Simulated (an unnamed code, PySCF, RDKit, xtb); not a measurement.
# Solving SiNH2Cl3O, step by step

Task: start from the formula SiNH2Cl3O, draw up candidate structures, narrow them down in stages, and characterise the one that lies lowest at 1000 K.

The funnel: GFN2-xTB relaxations, single points with a density functional, relaxations at r2SCAN-D4/def2-SVP, harmonic vibrations, and a last energy at a higher level. All values are calculated.

6 further runs of the same task are left out: 6 set aside as unsound or not needed.

## Step 1: Candidates

A program enumerates the bonding patterns with one Lewis structure each (two rings at most, one unusual centre or charged pair), with their diastereomers. O–O, O–halogen and N–halogen bonds and N–N–N chains are not drawn. That gives 4 candidates.

```
label                    SMILES     spin
 c024          ON[Si](Cl)(Cl)Cl  singlet
 c027  [O-][NH2+][Si](Cl)(Cl)Cl  singlet
 c253  Cl[Si-]1(Cl)(Cl)[NH2+]O1  singlet
 c727          NO[Si](Cl)(Cl)Cl  singlet
```

Candidates are built by distance geometry, with a force field where one applies, in up to four conformers (letters a to d). 1 start with atoms placed at random is added, to find patterns that the rules miss.

## Step 2: Search with GFN2-xTB

All 5 starts are relaxed the same way. One of them, c412 (atoms placed at random), in full:

The input, start.xyz:

```xyz
8
c412
Cl     0.872120    -1.596960     0.972150
Cl     1.480160     0.439430    -0.082980
Cl    -0.740110    -0.493390     0.702150
N      0.304450    -0.486440    -2.343690
O      0.278740     1.440860     0.505360
Si    -0.779310     1.141230    -0.740780
H      0.170520     0.083820     1.460440
H      0.451830    -0.555390     0.604960
```

Run with:

```
xtb start.xyz --gfn 2 --opt
```

What it wrote, shortened:

```text
* xtb version 6.7.1
[...]
          :  # basis functions                  50          :
[...]
          :  # electrons                        38          :
[...]
          :  Hamiltonian                  GFN2-xTB          :
[...]
          :  net charge                          0          :
          :  unpaired electrons                  0          :
[...]
   *** convergence criteria satisfied after 38 iterations ***
[...]
   *** GEOMETRY OPTIMIZATION CONVERGED AFTER 62 ITERATIONS ***
[...]
   *** convergence criteria satisfied after 3 iterations ***
[...]
         ::                     SUMMARY                     ::
         :::::::::::::::::::::::::::::::::::::::::::::::::::::
         :: total energy             -23.327513964235 Eh    ::
         :: gradient norm              0.001298511489 Eh/a0 ::
         :: HOMO-LUMO gap              1.560051025345 eV    ::
         ::.................................................::
         :: SCC energy               -23.418833763012 Eh    ::
         :: -> isotropic ES            0.041814393737 Eh    ::
         :: -> anisotropic ES         -0.010112390803 Eh    ::
         :: -> anisotropic XC         -0.047201863163 Eh    ::
         :: -> dispersion             -0.005810625297 Eh    ::
         :: repulsion energy           0.091319798777 Eh    ::
         :: add. restraining           0.000000000000 Eh    ::
         :: total charge               0.000000000000 e     ::
         :::::::::::::::::::::::::::::::::::::::::::::::::::::
[...]
        19        2.0000           -0.3884002             -10.5689 (HOMO)
        20                         -0.3310694              -9.0089 (LUMO)
[...]
     #   Z          covCN         q      C6AA      α(0)
     1  17 Cl       0.843    -0.411   112.491    16.225
     2  17 Cl       0.937     0.039    98.033    15.148
     3  17 Cl       0.844    -0.331   109.744    16.026
     4   7 N        0.852    -0.273    27.404     7.605
     5   8 O        1.695    -0.129    16.262     5.445
     6  14 Si       1.607     0.406   185.836    29.006
     7   1 H        0.844     0.334     0.622     1.236
     8   1 H        0.871     0.365     0.548     1.160
[...]
     #   Z sym  total        # sym  WBO       # sym  WBO       # sym  WBO
 ---------------------------------------------------------------------------
     1  17 Cl   0.803 --     8 H    0.732
     2  17 Cl   1.049 --     5 O    0.899
     3  17 Cl   0.893 --     7 H    0.888
     4   7 N    3.107 --     6 Si   2.778     8 H    0.127
     5   8 O    2.493 --     6 Si   1.509     2 Cl   0.899
     6  14 Si   4.402 --     4 N    2.778     5 O    1.509
     7   1 H    0.888 --     3 Cl   0.888
     8   1 H    0.867 --     1 Cl   0.732     4 N    0.127
 ---------------------------------------------------------------------------
[...]
molecular dipole:
                 x           y           z       tot (Debye)
 q only:        0.436       1.821       0.782
   full:        0.528       3.423       1.339       9.438
molecular quadrupole (traceless):
[...]
          | TOTAL ENERGY              -23.327513964235 Eh   |
          | GRADIENT NORM               0.001298511489 Eh/α |
          | HOMO-LUMO GAP               1.560051025345 eV   |
           -------------------------------------------------
[...]
```

## Step 3: The minima found

5 of the 5 relaxations converged; 1 ended on a minimum already found. 4 distinct structures remain:

```
label   start      SMILES after     spin  energy (kcal/mol)           note
c027a   drawn  NO[Si](Cl)(Cl)Cl  singlet                0.0  bonds changed
c253a   drawn  NO[Si](Cl)(Cl)Cl  singlet                1.8  bonds changed
c024a   drawn  ON[Si](Cl)(Cl)Cl  singlet               10.2               
 c412  random   Cl.Cl.N#[Si]OCl  singlet               99.8     fell apart
```

## Step 4: Second filter: single points

A choice of the minima (the low ones first, few conformers of a pattern, up to a cap) and the lowest that fell apart get a single point at r2SCAN-D4/def2-SVP on the tight-binding geometry, and one at HF/STO-3G for comparison. The lowest singlets are also tried as triplets at the same geometry (label ending in t). The first, c027a:

The input, input.yaml:

```yaml
crystal:
  periodic: [false, false, false]
  atoms:
    - {symbol: Cl, position_ang: [-0.768787, 2.539359, -1.996507]}
    - {symbol: Cl, position_ang: [1.140020, 1.008094, 0.248427]}
    - {symbol: Cl, position_ang: [-1.395875, 2.820559, 1.273983]}
    - {symbol: "N", position_ang: [-2.062703, -0.604302, 0.475199]}
    - {symbol: O, position_ang: [-1.692581, 0.381181, -0.503362]}
    - {symbol: Si, position_ang: [-0.713454, 1.655578, -0.208951]}
    - {symbol: H, position_ang: [-1.348184, -1.329233, 0.426894]}
    - {symbol: H, position_ang: [-2.932401, -0.992013, 0.114937]}
basis:
  gaussian: {orbitals: def2-SVP}
total_charge: 0
hamiltonian: {xc: {name: r2SCAN}, dispersion: d4}
scf: {lower_state_search: "off"}
output: {orbitals: {seedname: orbitals}}
```

Run with:

```
dft run input.yaml --threads 2 --pin off --max-ram 4350MiB --events-out events.jsonl --progress --plain --runs-dir runs
```

What it wrote, shortened:

```text
Warning: RAYON_NUM_THREADS=2 ignored (pool sized by the plan → 2); use --threads N
Functional definition: r2SCAN
  name "r2SCAN"
[...]
1212 factors; their error is unknown
[...]
mean field -48996.87909697 eV, -1800.6020955362 hartree, gradient 8.2e-6 eV, S^2 0.000000; 0 other end points of the search recorded, 0 dependent functions left out
reference -48996.87910457 eV, -1800.6020958155 hartree; 41, 41 occupied and 69, 69 virtual orbitals, 1212 factors
Total energy: -48996.95211827 eV, -1800.6047790196 hartree
Checks for a lower state left out: stability, starts, cluster_reference, orbital_swaps, neighbouring_geometries, increment
```

Wall time 1.1 s (2 threads of Intel Xeon 6975P-C (Granite Rapids), shared host).

Relative energies in kcal/mol, each column from its lowest structure that stays in one piece:

```
 label            SMILES     spin  GFN2-xTB  HF/STO-3G  r2SCAN-D4/def2-SVP
 c027a  NO[Si](Cl)(Cl)Cl  singlet       0.0        0.0                 0.0
 c253a  NO[Si](Cl)(Cl)Cl  singlet       1.8        8.6                 3.7
 c024a  ON[Si](Cl)(Cl)Cl  singlet      10.2        2.3                 8.3
c027at  NO[Si](Cl)(Cl)Cl  triplet         –          –               127.8
c024at  ON[Si](Cl)(Cl)Cl  triplet         –          –               138.8
  c412   Cl.Cl.N#[Si]OCl  singlet      99.8      280.5               197.4
```

## Step 5: Relaxing the best candidates

3 candidates are relaxed at r2SCAN-D4/def2-SVP (chosen among the lowest in one piece). The first, c027a:

input.yaml, as its differences from that of step 4:

```diff
@@ -13,5 +13,5 @@
   gaussian: {orbitals: def2-SVP}
-total_charge: 0
-hamiltonian: {xc: {name: r2SCAN}, dispersion: d4}
+magnetization: {spin_polarized: false}
+hamiltonian: {xc: r2scan, dispersion: d4}
 scf: {lower_state_search: "off"}
-output: {orbitals: {seedname: orbitals}}
+relax: {f_tol: 0.003}
```

Run with:

```
dft run input.yaml --threads 2 --pin off --max-ram 4350MiB --events-out events.jsonl --progress --plain --runs-dir runs
```

What it wrote, shortened:

```text
Warning: RAYON_NUM_THREADS=2 ignored (pool sized by the plan → 2); use --threads N
[...]
[... 2 set-up lines as earlier in the session ...]
[...]
1212 factors; their error is unknown
[...]
mean field -48996.87909675 eV, -1800.6020955282 hartree, gradient 4.2e-6 eV, S^2 0.000000; 0 other end points of the search recorded, 0 dependent functions left out
[...]
reference -48996.87910435 eV, -1800.6020958075 hartree; 41, 41 occupied and 69, 69 virtual orbitals, 1212 factors
relax step   1: F+E_penalty+E_count = -48996.95211046 eV  Δ(F+E_penalty+E_count) = +0.000e0 eV  max|allowed force component| = 9.642e-1 eV/Å  Δτ_max = 0.0000 Å  (16 SCF iters, accepted)
[...]
relax step   3: F+E_penalty+E_count = -48997.09798044 eV  Δ(F+E_penalty+E_count) = -2.734e-2 eV  max|allowed force component| = 4.652e-1 eV/Å  Δτ_max = 0.0753 Å  (19 SCF iters, accepted)
[...]
Total energy: -48997.16543180 eV, -1800.6126181472 hartree
Atom 0 at    -0.627815     2.679394    -1.978981 Å, force     0.000311    -0.000241     0.000822 eV/Å
Atom 1 at     1.109630     1.007004     0.335034 Å, force    -0.000202    -0.000091    -0.000605 eV/Å
Atom 2 at    -1.636891     2.681259     1.207380 Å, force    -0.000245    -0.000405    -0.000089 eV/Å
Atom 3 at    -1.827500    -0.573865     0.486886 Å, force    -0.000093     0.000333    -0.000019 eV/Å
Atom 4 at    -1.689869     0.266726    -0.691396 Å, force     0.000163    -0.000679     0.000100 eV/Å
Atom 5 at    -0.758377     1.574543    -0.269024 Å, force     0.000011     0.000909    -0.000399 eV/Å
Atom 6 at    -1.500532    -1.486676     0.157105 Å, force     0.000262    -0.000173     0.000143 eV/Å
Atom 7 at    -2.842611    -0.669161     0.583616 Å, force    -0.000209     0.000346     0.000047 eV/Å
Dipole moment:    -0.270553    -0.477991     0.065123 e Å
Checks for a lower state left out: stability, starts, cluster_reference, orbital_swaps, neighbouring_geometries, increment
```

Wall time 14 s (2 threads of Intel Xeon 6975P-C (Granite Rapids), shared host).

Energy change by step (eV): 0.0000, -0.1185, -0.1459, -0.1692, -0.2092, -0.2037, -0.2127, -0.2132, -0.2133, -0.2133.

After the run. Bond lengths: N4–O5 1.454 Å, Cl1–Si6 2.040 Å, Cl2–Si6 2.044 Å, Cl3–Si6 2.044 Å, O5–Si6 1.660 Å, N4–H7 1.024 Å, N4–H8 1.024 Å. Angles: N4–O5–Si6 107.6°, Cl1–Si6–Cl2 109.9°, Cl1–Si6–Cl3 109.9°, Cl1–Si6–O5 104.4°, Cl2–Si6–Cl3 109.3°, Cl2–Si6–O5 111.7°, Cl3–Si6–O5 111.7°, O5–N4–H7 103.0°, O5–N4–H8 103.0°, H7–N4–H8 105.3°.

## Step 6: After refinement

```
label     spin  r2SCAN-D4/def2-SVP (kcal/mol)  r2SCAN-D4/def2-SVP, relaxed (kcal/mol)  time
c027a  singlet                            0.0                                     0.0  14 s
c253a  singlet                            3.7                                     4.1  23 s
c024a  singlet                            8.3                                    11.2  11 s
```

c027a: Bond lengths: N4–O5 1.454 Å, Cl1–Si6 2.040 Å, Cl2–Si6 2.044 Å, Cl3–Si6 2.044 Å, O5–Si6 1.660 Å, N4–H7 1.024 Å, N4–H8 1.024 Å. Angles: N4–O5–Si6 107.6°, Cl1–Si6–Cl2 109.9°, Cl1–Si6–Cl3 109.9°, Cl1–Si6–O5 104.4°, Cl2–Si6–Cl3 109.3°, Cl2–Si6–O5 111.7°, Cl3–Si6–O5 111.7°, O5–N4–H7 103.0°, O5–N4–H8 103.0°, H7–N4–H8 105.3°.

c253a: Bond lengths: N4–O5 1.440 Å, Cl1–Si6 2.052 Å, Cl2–Si6 2.052 Å, Cl3–Si6 2.029 Å, O5–Si6 1.652 Å, N4–H7 1.027 Å, N4–H8 1.027 Å. Angles: N4–O5–Si6 118.6°, Cl1–Si6–Cl2 107.7°, Cl1–Si6–Cl3 111.1°, Cl1–Si6–O5 109.9°, Cl2–Si6–Cl3 111.1°, Cl2–Si6–O5 109.9°, Cl3–Si6–O5 107.2°, O5–N4–H7 105.7°, O5–N4–H8 105.7°, H7–N4–H8 106.1°.

c024a: Bond lengths: N4–O5 1.422 Å, Cl1–Si6 2.052 Å, Cl2–Si6 2.049 Å, Cl3–Si6 2.046 Å, N4–Si6 1.723 Å, O5–H7 0.970 Å, N4–H8 1.021 Å. Angles: O5–N4–Si6 112.4°, Cl1–Si6–Cl2 109.3°, Cl1–Si6–Cl3 107.5°, Cl1–Si6–N4 115.3°, Cl2–Si6–Cl3 111.3°, Cl2–Si6–N4 105.4°, Cl3–Si6–N4 108.1°, N4–O5–H7 103.2°, O5–N4–H8 109.6°, Si6–N4–H8 119.9°.

## Step 7: Vibrations and thermal terms

The lowest few in one piece go on as finalists. Harmonic vibrations at r2SCAN-D4/def2-SVP test each finalist and give the zero-point energy and the thermal terms. The first, c027a:

The input, input.yaml:

```yaml
crystal:
  periodic: [false, false, false]
  atoms:
    - {symbol: Cl, position_ang: [-0.627815, 2.679394, -1.978981]}
    - {symbol: Cl, position_ang: [1.109630, 1.007004, 0.335034]}
    - {symbol: Cl, position_ang: [-1.636891, 2.681259, 1.207380]}
    - {symbol: "N", position_ang: [-1.827500, -0.573865, 0.486886]}
    - {symbol: O, position_ang: [-1.689869, 0.266726, -0.691396]}
    - {symbol: Si, position_ang: [-0.758377, 1.574543, -0.269024]}
    - {symbol: H, position_ang: [-1.500532, -1.486676, 0.157105]}
    - {symbol: H, position_ang: [-2.842611, -0.669161, 0.583616]}
basis:
  gaussian: {orbitals: def2-SVP}
hamiltonian: {xc: {name: r2SCAN}, dispersion: d4}
scf: {lower_state_search: off}
phonons: {}
```

Run with:

```
dft run input.yaml --threads 2 --pin off --max-ram 4350MiB --events-out events.jsonl --progress --plain --runs-dir runs
```

What it wrote, shortened:

```text
Warning: RAYON_NUM_THREADS=2 ignored (pool sized by the plan → 2); use --threads N
[... 2 set-up lines as earlier in the session ...]
[...]
1212 factors; their error is unknown
[...]
mean field -48997.09325804 eV, -1800.6099658103 hartree, gradient 2.8e-6 eV, S^2 0.000000; 0 other end points of the search recorded, 0 dependent functions left out
[...]
reference -48997.09326558 eV, -1800.6099660873 hartree; 41, 41 occupied and 69, 69 virtual orbitals, 1212 factors
[...]
1212 factors; their error is unknown
mean field -48997.09325365 eV, -1800.6099656491 hartree, gradient 1.2e-6 eV, S^2 0.000000; 0 other end points of the search recorded, 0 dependent functions left out
[...]
reference -48997.09326119 eV, -1800.6099659261 hartree; 41, 41 occupied and 69, 69 virtual orbitals, 1212 factors
[...]
1212 factors; their error is unknown
[...]
Atom 1 at     1.109630     1.007004     0.335034 Å, force    -0.000409    -0.000417     0.000239 eV/Å
Atom 2 at    -1.636891     2.681259     1.207380 Å, force    -0.000066    -0.000302     0.000238 eV/Å
Atom 3 at    -1.827500    -0.573865     0.486886 Å, force     0.000239     0.000410    -0.000121 eV/Å
Atom 4 at    -1.689869     0.266726    -0.691396 Å, force    -0.000038    -0.000807     0.000338 eV/Å
Atom 5 at    -0.758377     1.574543    -0.269024 Å, force     0.000307     0.001327    -0.002157 eV/Å
Atom 6 at    -1.500532    -1.486676     0.157105 Å, force     0.000278    -0.000255     0.000160 eV/Å
Atom 7 at    -2.842611    -0.669161     0.583616 Å, force    -0.000220     0.000342     0.000074 eV/Å
Dipole moment:    -0.270557    -0.477987     0.065120 e Å
Vibrations: 102.94 121.66 165.31 179.05 204.92 223.48 277.28 299.59 451.20 630.77 631.68 837.02 923.81 1214.49 1331.23 1628.29 3446.04 3543.14 cm⁻¹, zero-point energy 1.005010 eV
Checks for a lower state left out: stability, starts, cluster_reference, orbital_swaps, neighbouring_geometries, increment
```

Wall time 56 s (2 threads of Intel Xeon 6975P-C (Granite Rapids), shared host).

## Step 8: Zero-point energy and free-energy terms

At 1000 K and 1 atm, ideal gas, rigid rotor and harmonic oscillator:

```
label            SMILES     spin  point group  lowest mode (cm⁻¹)  zero-point (kcal/mol)  G − E (kcal/mol)
c027a  NO[Si](Cl)(Cl)Cl  singlet           Cs                 103                   23.2             -78.1
c253a  NO[Si](Cl)(Cl)Cl  singlet           Cs                  83                   23.1             -78.0
c024a  ON[Si](Cl)(Cl)Cl  singlet           C1                  76                   22.7             -80.7
```

Chiral structures get −RT ln 2 for their mirror image.

## Step 9: Last filter: a higher level

Each finalist gets a single point at CCSD(T)/def2-SVP + MP2/def2-TZVPP - MP2/def2-SVP.

c027a, CCSD(T)/def2-SVP:

The input, input.yaml:

```yaml
basis:
  gaussian: {orbitals: def2-SVP}
crystal:
  periodic: [false, false, false]
  atoms:
    - symbol: Cl
      position_ang: [-0.627815, 2.679394, -1.978981]
    - symbol: Cl
      position_ang: [1.109630, 1.007004, 0.335034]
    - symbol: Cl
      position_ang: [-1.636891, 2.681259, 1.207380]
    - symbol: "N"
      position_ang: [-1.827500, -0.573865, 0.486886]
    - symbol: O
      position_ang: [-1.689869, 0.266726, -0.691396]
    - symbol: Si
      position_ang: [-0.758377, 1.574543, -0.269024]
    - symbol: H
      position_ang: [-1.500532, -1.486676, 0.157105]
    - symbol: H
      position_ang: [-2.842611, -0.669161, 0.583616]
correlation: {method: ccsd_t, frozen_orbitals: {"N": 1, Cl: 5, O: 1, Si: 5, H: 0}}
```

Run with:

```
dft run input.yaml --threads 2 --pin off --max-ram 4350MiB --events-out events.jsonl --progress --plain --runs-dir runs
```

What it wrote, shortened:

```text
Warning: RAYON_NUM_THREADS=2 ignored (pool sized by the plan → 2); use --threads N
Functional definition: HF
  name "HF"
[...]
1018 factors; integrals over basis functions are off by at most 8.3e-4 eV
[...]
mean field -48910.11822944 eV, -1797.4136924629 hartree, gradient 1.3e-6 eV, S^2 0.000000; 0 other end points of the search recorded, 0 dependent functions left out
22 core orbitals not correlated: weight in the atoms' cores, before any rotation towards them, 1.000 or more for the frozen orbitals, at most 0.000 for the correlated occupied ones
reference -48910.11822944 eV, -1797.4136924629 hartree; 19, 19 occupied and 69, 69 virtual orbitals, 1018 factors
second order -22.84429639 eV of doubles, -0.00000000 eV of singles
cycle   1  -23.59947256 eV  change   -7.6e-1 eV  update   9.7e-2
[...]
cycle   9  -24.19606329 eV  change   -1.6e-5 eV  update   1.8e-5
perturbative correction -0.59592229 eV, -0.0218997403 hartree
Total energy: -48934.91021502 eV, -1798.3247811285 hartree
```

It took 6 s on 2 threads of Intel Xeon 6975P-C (Granite Rapids), shared host.

## Step 10: c027a at MP2/def2-TZVPP

input.yaml, as its differences from that of step 9:

```diff
@@ -1,3 +1 @@
-basis:
-  gaussian: {orbitals: def2-SVP}
 crystal:
@@ -21,2 +19,4 @@
       position_ang: [-2.842611, -0.669161, 0.583616]
-correlation: {method: ccsd_t, frozen_orbitals: {"N": 1, Cl: 5, O: 1, Si: 5, H: 0}}
+basis:
+  gaussian: {orbitals: def2-TZVPP}
+correlation: {method: mp2, frozen_orbitals: {"N": 1, Cl: 5, O: 1, Si: 5, H: 0}}
```

Run with:

```
dft run input.yaml --threads 2 --pin off --max-ram 4350MiB --events-out events.jsonl --progress --plain --runs-dir runs
```

What it wrote:

```text
Warning: RAYON_NUM_THREADS=2 ignored (pool sized by the plan → 2); use --threads N
[... 2 set-up lines as earlier in the session ...]
  exchange = exact_x
  correlation = 0
1555 factors; integrals over basis functions are off by at most 1.2e-3 eV
mean field evaluation 1: about -48927.5524 eV, gradient 3.3e1 eV
mean field evaluation 2: about -48927.9678 eV, gradient 3.3e1 eV
mean field evaluation 4: about -48930.4305 eV, gradient 3.7e0 eV
mean field evaluation 8: about -48930.4885 eV, gradient 4.5e-1 eV
mean field -48930.48926518 eV, -1798.1623142187 hartree, gradient 7.4e-6 eV, S^2 0.000000; 0 other end points of the search recorded, 0 dependent functions left out
22 core orbitals not correlated: weight in the atoms' cores, before any rotation towards them, 1.000 or more for the frozen orbitals, at most 0.000 for the correlated occupied ones
reference -48930.48926518 eV, -1798.1623142187 hartree; 19, 19 occupied and 217, 217 virtual orbitals, 1555 factors
second order -30.65277940 eV of doubles, -0.00000000 eV of singles
Total energy: -48961.14204459 eV, -1799.2887830845 hartree
```

Run time: 4.8 s. Hardware: 2 threads of Intel Xeon 6975P-C (Granite Rapids), shared host; peak memory 0.69 GiB.

## Step 11: c253a at CCSD(T)/def2-SVP

The input, input.yaml:

```yaml
basis:
  gaussian: {orbitals: def2-SVP}
crystal:
  periodic: [false, false, false]
  atoms:
    - {symbol: Cl, position_ang: [-0.025266, 2.520466, -0.461087]}
    - {symbol: Cl, position_ang: [-1.415743, 0.029658, -2.147652]}
    - {symbol: Cl, position_ang: [-3.369494, 2.434468, -0.832673]}
    - {symbol: N, position_ang: [-0.809424, -0.399903, 1.244507]}
    - {symbol: O, position_ang: [-1.872285, 0.476220, 0.825241]}
    - {symbol: Si, position_ang: [-1.689527, 1.325641, -0.580191]}
    - {symbol: H, position_ang: [0.031162, 0.188402, 1.295279]}
    - {symbol: H, position_ang: [-0.657205, -1.046111, 0.460598]}
correlation: {method: ccsd_t, frozen_orbitals: {"N": 1, Cl: 5, O: 1, Si: 5, H: 0}}
```

Run with:

```
dft run input.yaml --threads 2 --pin off --max-ram 4350MiB --events-out events.jsonl --progress --plain --runs-dir runs
```

What it wrote, shortened:

```text
Warning: RAYON_NUM_THREADS=2 ignored (pool sized by the plan → 2); use --threads N
[... 2 set-up lines as earlier in the session ...]
[...]
1023 factors; integrals over basis functions are off by at most 9.4e-4 eV
[...]
mean field -48909.89704376 eV, -1797.4055640391 hartree, gradient 1.9e-6 eV, S^2 0.000000; 0 other end points of the search recorded, 0 dependent functions left out
22 core orbitals not correlated: weight in the atoms' cores, before any rotation towards them, 1.000 or more for the frozen orbitals, at most 0.000 for the correlated occupied ones
reference -48909.89704376 eV, -1797.4055640391 hartree; 19, 19 occupied and 69, 69 virtual orbitals, 1023 factors
second order -22.84995871 eV of doubles, -0.00000000 eV of singles
cycle   1  -23.60557912 eV  change   -7.6e-1 eV  update   9.9e-2
[...]
cycle   9  -24.20025127 eV  change   -4.2e-5 eV  update   3.6e-5
perturbative correction -0.60275912 eV, -0.0221509891 hartree
Total energy: -48934.70005415 eV, -1798.3170578589 hartree
```

Run time: 5.7 s. Hardware: 2 threads of Intel Xeon 6975P-C (Granite Rapids), shared host.

(Part 1 of 2 ends here.)
